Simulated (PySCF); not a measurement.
# One shape, several levels: CaH (SMILES [CaH])

Wanted: a comparison of 6 runs (UB2PLYP/STO-3G, UB3LYP/STO-3G, UM06-2X/STO-3G, UPBE0/STO-3G, UCCSDT/STO-3G, UCISD/STO-3G) of CaH. The job is set up through a Python script.

The calculation is run with PySCF 2.14.0.

11 further runs of the same task are left out: 11 set aside as unsound or not needed.

## 1. The structure to begin with

CaH: 2 atoms, total charge 0, spin state doublet. As SMILES, `[CaH]`. The Ca1–H2 distance was set to 3.045 Å, away from the relaxed value.

Bond lengths: Ca1–H2 3.045 Å.

## 2. A single-point energy at UB2PLYP/STO-3G (run 1)

The input, calc.py:

```python
from pyscf import gto, dft, mp

system = gto.M(
    atom='''
Ca     0.000000     0.000000    -1.917921
H      0.000000     0.000000     3.835917
''',
    basis='sto-3g',
    verbose=3,
    unit='bohr',
    spin=1,
    max_memory=1860,
)

calc0 = dft.UKS(system)
calc0.xc = '0.53*HF + 0.47*B88, 0.73*LYP'
calc0.grids.level = 5
calc0.conv_tol = 1e-10
calc0.kernel()
if not calc0.converged:
    calc0 = calc0.newton().run(calc0.mo_coeff, calc0.mo_occ)

pt = mp.MP2(calc0, frozen=5).run()
e_final = calc0.e_tot + 0.27 * pt.e_corr
print('PT2 part  %.8f' % (0.27 * pt.e_corr))
print('E(%s) = %.9f' % ('B2PLYP', e_final))
```

On the command line:

```console
$ OMP_NUM_THREADS=1 python calc.py
```

Log:

```text
WARN: HOMO -0.10561072804633 >= LUMO -0.105610728046329

converged SCF energy = -671.005453503913  <S^2> = 0.80546107  2S+1 = 2.0547127
E(UMP2) = -671.029885670808  E_corr = -0.0244321668948684
E(SCS-UMP2) = -671.033551164571  E_corr = -0.0280976606578992
PT2 part  -0.00659669
E(B2PLYP) = -671.012050189
```

It took 1.6 s on 1 thread of Intel Xeon Platinum 8488C (Sapphire Rapids), shared host; peak memory 0.17 GiB.

## 3. The energy at UB3LYP/STO-3G (run 2)

The input, mol.xyz:

```xyz
2

Ca     0.000000     0.000000    -1.014920
H      0.000000     0.000000     2.029880
```

The input, job.py:

```python
from pyscf import gto, dft

molecule = gto.M(
    atom='mol.xyz',
    verbose=3,
    basis='sto-3g',
    spin=1,
    max_memory=1860,
)

myscf = dft.UKS(molecule)
myscf.xc = 'b3lyp'
myscf.conv_tol = 1e-10
myscf.grids.level = 5
myscf.kernel()
if not myscf.converged:
    myscf = myscf.newton().run(myscf.mo_coeff, myscf.mo_occ)

e_tot = myscf.e_tot
print('E = %.10f Eh' % e_tot)
```

On the command line:

```console
$ OMP_NUM_THREADS=1 python job.py
```

Log:

```text
converged SCF energy = -671.204863842829  <S^2> = 0.78429867  2S+1 = 2.0340095
E = -671.2048638428 Eh
```

It took 1.7 s on 1 thread of Intel Xeon Platinum 8488C (Sapphire Rapids), shared host; peak memory 0.16 GiB.

Run 3 isn't shown in full; the table further down has it.

## 4. A single-point energy at UPBE0/STO-3G (run 4)

The input, calc.py:

```python
from pyscf import gto, dft

mol = gto.M(
    atom='''
Ca     0.000000     0.000000    -1.917921
H      0.000000     0.000000     3.835917
''',
    spin=1,
    verbose=3,
    basis='sto-3g',
    max_memory=1860,
    unit='bohr',
)

myscf = dft.UKS(mol)
myscf.xc = 'pbe0'
myscf.conv_tol = 1e-10
myscf.grids.level = 5
myscf.kernel()
if not myscf.converged:
    myscf = myscf.newton().run(myscf.mo_coeff, myscf.mo_occ)

e_tot = myscf.e_tot
print(f'total energy: {e_tot:.8f} hartree')
```

On the command line:

```console
$ OMP_NUM_THREADS=1 python calc.py
```

Log:

```text
converged SCF energy = -671.030692956931  <S^2> = 0.79531483  2S+1 = 2.0448128
total energy: -671.03069296 hartree
```

Run time: 1.6 s. Hardware: 1 thread of Intel Xeon Platinum 8488C (Sapphire Rapids), shared host; peak memory 0.17 GiB.

Run 5 isn't shown in full; the table further down has it.

## 5. A single-point energy at UCISD/STO-3G (run 6)

The input, job.py:

```python
from pyscf import gto, ci

mol = gto.M(
    atom=[
    ('Ca', (0.000000, 0.000000, -1.014920)),
    ('H', (0.000000, 0.000000, 2.029880)),
],
    spin=1,
    max_memory=1860,
    verbose=3,
    basis='sto-3g',
)

mf = mol.UHF()
mf.conv_tol = 1e-10
mf.kernel()
if not mf.converged:
    mf = mf.newton().run(mf.mo_coeff, mf.mo_occ)

cisd = ci.CISD(mf, frozen=5)
cisd.kernel()
e_final = cisd.e_tot
print(f'total energy: {e_final:.8f} hartree')
```

On the command line:

```console
$ OMP_NUM_THREADS=1 python job.py
```

Log:

```text
converged SCF energy = -670.458412394273  <S^2> = 0.8634933  2S+1 = 2.1104438
E(UCISD) = -670.4901848582834  E_corr = -0.0317724640104875
total energy: -670.49018486 hartree
```

Wall time 0.64 s (1 thread of Intel Xeon Platinum 8488C (Sapphire Rapids), shared host); peak memory 0.12 GiB.

## 6. Overview of the runs

| run | level | frozen core orbitals | integration grid | energy (Eh) | dipole moment (D) of the reference | HOMO energy (eV) | LUMO energy (eV) | wall time |
| --- | --- | --- | --- | --- | --- | --- | --- | --- |
| 1 | UB2PLYP/STO-3G | 5 | 5 | -671.012050 | 0.50 | -3.31 | 2.12 | 1.6 s |
| 2 | UB3LYP/STO-3G | – | 5 | -671.204864 | 0.85 | -2.79 | 0.27 | 1.7 s |
| 3 | UM06-2X/STO-3G | – | 5 | -671.221872 | 0.56 | -3.62 | 1.68 | 2.2 s |
| 4 | UPBE0/STO-3G | – | 5 | -671.030693 | 0.50 | -2.90 | 0.86 | 1.6 s |
| 5 | UCCSDT/STO-3G | 5 | – | -670.490621 | 0.20 | -4.09 | 4.82 | 0.74 s |
| 6 | UCISD/STO-3G | 5 | – | -670.490185 | 0.20 | -4.09 | 4.82 | 0.64 s |

## 7. What came out

| quantity | value |
| --- | --- |
| run 6: total energy | -670.49018 Eh |
| run 6: dipole moment (Hartree–Fock density) | 0.20 D |
| run 6: HOMO energy (Hartree–Fock orbitals) (highest over α and β) | -4.09 eV |
| run 6: LUMO energy (Hartree–Fock orbitals) (lowest over α and β) | 4.82 eV |
| run 6: correlation energy (5 core orbitals frozen) | -31.8 mEh |
| run 6: ⟨S²⟩ of the reference determinant | 0.863 |

Over runs 1, 2, 3, 4 the dipole moment (its size) runs from 0.50 D (UB2PLYP/STO-3G) to 0.85 D (UB3LYP/STO-3G). A double hybrid's value is that of its SCF part. Totals of different functionals can't be ranked against each other. In runs 1, 2, 3, 4, 5, 6 the basis is minimal, so the values are rough. Spin contamination of the reference: run 5 ⟨S²⟩ = 0.86, run 6 ⟨S²⟩ = 0.86. All runs together took 8.4 s, the longest 2.2 s.
